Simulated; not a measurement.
# Y started on a K site and Y started on a K site in perovskite KNbO3, 40 atoms, charge 0

How does the host give way around this defect, and what happens to the levels at the gap? The levels of theory are PBEsol, HSE06 and r²SCAN.

Program: an electronic-structure code, PAW, plane waves. These are calculated values, not measurements.

**1. The starting cell**

40 atoms (6 K, 2 Y, 8 Nb, 24 O); a = 7.973 Å, b = 7.973 Å, c = 7.973 Å, α = 90.00°, β = 90.00°, γ = 90.00°. All atoms were shaken off their sites by about 0.02 Å along each axis. Defect site 1: (0.500, 0.500, 0.500). Defect site 2: (0.000, 0.500, 0.500).

Plan of the steps: (2) PBEsol relaxation at the single k point (¼, ¼, ¼), on 7 threads of Arm Neoverse-V2; (3) HSE06 single point at the single k point (¼, ¼, ¼), on 7 threads of Arm Neoverse-V2; (4) r²SCAN single point at the single k point (¼, ¼, ¼), on 7 threads of Arm Neoverse-V2.

**2. Relaxing the atoms with PBEsol**

in.yaml reads:

```yaml
crystal:
  lattice:
    - [7.972960, 0.000000, 0.000000]
    - [0.000000, 7.972960, 0.000000]
    - [0.000000, 0.000000, 7.972960]
  atoms:
    - { symbol: K, position: [0.999014, 0.000518, 0.004927] }
    - { symbol: K, position: [0.999405, 0.999228, 0.496027] }
    - { symbol: K, position: [0.001879, 0.498612, 0.997960] }
    - { symbol: K, position: [0.499458, 0.998974, 0.999387] }
    - { symbol: K, position: [0.503819, 0.999685, 0.500713] }
    - { symbol: K, position: [0.493100, 0.501166, 0.998309] }
    - { symbol: Y, position: [0.999619, 0.501410, 0.502989] }
    - { symbol: Y, position: [0.496706, 0.500712, 0.495523] }
    - { symbol: Nb, position: [0.248764, 0.253166, 0.248059] }
    - { symbol: Nb, position: [0.255143, 0.247574, 0.750416] }
    - { symbol: Nb, position: [0.245420, 0.750529, 0.246269] }
    - { symbol: Nb, position: [0.251608, 0.747813, 0.747356] }
    - { symbol: Nb, position: [0.748544, 0.250463, 0.249070] }
    - { symbol: Nb, position: [0.748980, 0.245724, 0.752445] }
    - { symbol: Nb, position: [0.752657, 0.751026, 0.249862] }
    - { symbol: Nb, position: [0.750418, 0.749711, 0.749386] }
    - { symbol: O, position: [0.251495, 0.250210, 0.999720] }
    - { symbol: O, position: [0.248955, 0.246071, 0.497635] }
    - { symbol: O, position: [0.250583, 0.750525, 0.001650] }
    - { symbol: O, position: [0.249824, 0.750009, 0.500114] }
    - { symbol: O, position: [0.748263, 0.250432, 0.999153] }
    - { symbol: O, position: [0.751690, 0.251429, 0.497602] }
    - { symbol: O, position: [0.747813, 0.754289, 0.000810] }
    - { symbol: O, position: [0.750591, 0.748148, 0.503648] }
    - { symbol: O, position: [0.999089, 0.251945, 0.251352] }
    - { symbol: O, position: [0.997820, 0.249489, 0.753968] }
    - { symbol: O, position: [0.005229, 0.750158, 0.247610] }
    - { symbol: O, position: [0.003194, 0.747055, 0.748099] }
    - { symbol: O, position: [0.499663, 0.252548, 0.251531] }
    - { symbol: O, position: [0.497233, 0.245353, 0.749296] }
    - { symbol: O, position: [0.503600, 0.750375, 0.251667] }
    - { symbol: O, position: [0.497508, 0.752367, 0.751077] }
    - { symbol: O, position: [0.251818, 0.996582, 0.248479] }
    - { symbol: O, position: [0.250727, 0.998121, 0.752222] }
    - { symbol: O, position: [0.254005, 0.504045, 0.248429] }
    - { symbol: O, position: [0.246871, 0.502644, 0.748158] }
    - { symbol: O, position: [0.745203, 0.000469, 0.246990] }
    - { symbol: O, position: [0.751492, 0.000437, 0.749312] }
    - { symbol: O, position: [0.747488, 0.498758, 0.250122] }
    - { symbol: O, position: [0.749414, 0.501008, 0.753727] }
  symmetry: { detect: false }
kpoints:
  mp_grid: { grid: [1, 1, 1], shift: [0.25, 0.25, 0.25] }
hamiltonian:
  xc: pbesol
scf:
  occupations: { method: fermi_dirac, width: 0.01 }
relax:
  f_tol: 0.03
  max_steps: 80
  escape_saddle: false
  adjacent_minimum: "off"
output:
  forces: true
  eigenvalues: true
  populations: true
```

Launch:

```
$ dft run in.yaml --threads 7 --pin off --max-ram 13300MiB --runs-dir r --events-out ev --progress --plain
```

The log of this run was not kept. Its report gave:

```
                           item             value
                    plane waves              9843
                       k points                 1
                          bands               202
                      electrons               324
SCF iterations of the last step                 8
               free energy (eV)       -66156.2526
        E at zero smearing (eV)       -66156.2414
              Fermi energy (eV)            11.794
           largest force (eV/Å)  0.018 on atom 13
```

It took 58 s on 7 threads of Arm Neoverse-V2, shared host; peak memory 1.1 GiB.

Recorded steps of the relaxation:

```
accepted step  energy change (eV)  largest force component (eV/Å)  SCF cycles
            1               0.000                           2.174           8
            2              -2.188                           0.724          12
            3              -2.237                           0.513          10
            4              -2.302                           0.402           9
            5              -2.359                           0.741          10
            6              -2.493                           0.258          10
            7              -2.585                           0.276          13
            8              -2.649                           0.130          19
            9              -2.676                           0.063          15
           10              -2.676                           0.103          16
           11              -2.678                           0.068          13
           12              -2.679                           0.062          11
           13              -2.680                           0.095           7
           14              -2.681                           0.049           6
           15              -2.682                           0.015           8
```

Largest shifts, less the median shift:

```
atom  shift (Å)      dx      dy      dz
 O18      0.461  -0.131   0.442   0.000
 O24      0.455  -0.129  -0.437  -0.005
 O22      0.451   0.108   0.438   0.000
 O20      0.436   0.137  -0.414   0.024
 O30      0.426   0.016   0.314  -0.288
 O27      0.425  -0.038  -0.280   0.318
  Y7      0.375  -0.023   0.068   0.368
  Y8      0.364   0.049  -0.086  -0.350
```

Distances from the placed atom Y8:

```
atom  before (Å)  after (Å)  own shift (Å)
 O29       2.775      2.347          0.255
 O35       2.762      2.468          0.222
 O39       2.798      2.474          0.221
 O24       2.827      2.492          0.455
 O20       2.798      2.542          0.435
 O31       2.783      2.546          0.078
 O22       2.843      2.579          0.452
 O30       2.870      2.651          0.430
```

Some levels are filled in part, so no gap can be read from this run.

**3. HSE06 single point**

in.yaml reads:

```yaml
crystal:
  lattice:
    - [7.972960, 0.000000, 0.000000]
    - [0.000000, 7.972960, 0.000000]
    - [0.000000, 0.000000, 7.972960]
  atoms:
    - { symbol: K, position: [0.000386, 0.005368, 0.996063] }
    - { symbol: K, position: [0.000300, 0.006863, 0.501399] }
    - { symbol: K, position: [0.000661, 0.501240, 0.010582] }
    - { symbol: K, position: [0.499329, 0.994539, 0.003505] }
    - { symbol: K, position: [0.499417, 0.993089, 0.498160] }
    - { symbol: K, position: [0.499056, 0.498694, 0.988970] }
    - { symbol: Y, position: [0.996827, 0.510020, 0.548580] }
    - { symbol: Y, position: [0.502885, 0.490007, 0.451009] }
    - { symbol: Nb, position: [0.248334, 0.247926, 0.246435] }
    - { symbol: Nb, position: [0.249727, 0.252094, 0.748639] }
    - { symbol: Nb, position: [0.249943, 0.747843, 0.250919] }
    - { symbol: Nb, position: [0.251392, 0.752012, 0.753102] }
    - { symbol: Nb, position: [0.753763, 0.247988, 0.244233] }
    - { symbol: Nb, position: [0.746811, 0.251945, 0.748127] }
    - { symbol: Nb, position: [0.752856, 0.748002, 0.251449] }
    - { symbol: Nb, position: [0.745976, 0.751955, 0.755323] }
    - { symbol: O, position: [0.260632, 0.240175, 0.997494] }
    - { symbol: O, position: [0.232534, 0.301633, 0.497037] }
    - { symbol: O, position: [0.239088, 0.759750, 0.002050] }
    - { symbol: O, position: [0.267100, 0.698266, 0.502513] }
    - { symbol: O, position: [0.736784, 0.238157, 0.997410] }
    - { symbol: O, position: [0.765243, 0.306460, 0.497087] }
    - { symbol: O, position: [0.762864, 0.761780, 0.002135] }
    - { symbol: O, position: [0.734497, 0.693472, 0.502463] }
    - { symbol: O, position: [0.000627, 0.258348, 0.243629] }
    - { symbol: O, position: [0.998805, 0.253966, 0.739564] }
    - { symbol: O, position: [0.000446, 0.715195, 0.286923] }
    - { symbol: O, position: [0.998696, 0.751745, 0.716424] }
    - { symbol: O, position: [0.501015, 0.248211, 0.283158] }
    - { symbol: O, position: [0.499250, 0.284796, 0.712559] }
    - { symbol: O, position: [0.500892, 0.745952, 0.260002] }
    - { symbol: O, position: [0.499084, 0.741556, 0.755875] }
    - { symbol: O, position: [0.242727, 0.996514, 0.266457] }
    - { symbol: O, position: [0.257009, 0.003421, 0.733102] }
    - { symbol: O, position: [0.278721, 0.496977, 0.237666] }
    - { symbol: O, position: [0.220975, 0.502952, 0.761898] }
    - { symbol: O, position: [0.759280, 0.996387, 0.266998] }
    - { symbol: O, position: [0.740421, 0.003549, 0.732564] }
    - { symbol: O, position: [0.724779, 0.497100, 0.234257] }
    - { symbol: O, position: [0.774971, 0.502834, 0.765309] }
  symmetry: { detect: false }
kpoints:
  mp_grid: { grid: [1, 1, 1], shift: [0.25, 0.25, 0.25] }
hamiltonian:
  xc: hse06
scf:
  occupations: { method: fermi_dirac, width: 0.01 }
output:
  forces: true
  eigenvalues: true
  populations: true
  eigenstates: { kpoints: [[0.25, 0.25, 0.25]], e_range: [-6.0, 6.0], localisation: true }
```

Launch:

```
$ dft run in.yaml --threads 7 --pin off --max-ram 13300MiB --runs-dir r --events-out ev --progress --plain
```

Only the run's report was kept, not its log:

```
                   item             value
            plane waves              9843
               k points                 1
                  bands               202
              electrons               324
         SCF iterations                68
   outer exchange loops                 2
       free energy (eV)       -67027.3431
E at zero smearing (eV)       -67027.3431
      Fermi energy (eV)            12.057
   largest force (eV/Å)  0.295 on atom 27
```

It took 2.3 min on 7 threads of Arm Neoverse-V2, shared host; peak memory 2.4 GiB.

The program warns that the k points sampled are too few to trust the gap.

Top filled level 11.803 eV, lowest empty level 12.311 eV: 0.51 eV apart at the single k point (¼, ¼, ¼).

The states next to the gap (eigenstates.tsv), from the top filled level:

```
level (eV)  spin  filling  atoms sharing it  main element  its share  largest atom
     -0.08  both     2.00              16.7            Nb       0.66             –
      0.00  both     2.00              16.1            Nb       0.68             –
      0.51  both     0.00              16.4            Nb       0.67             –
      0.62  both     0.00              14.3            Nb       0.69   Nb15 (0.12)
      0.65  both     0.00              15.8            Nb       0.68             –
      0.66  both     0.00              14.6            Nb       0.67   Nb10 (0.12)
```


(Continued in part 2 of 2.)
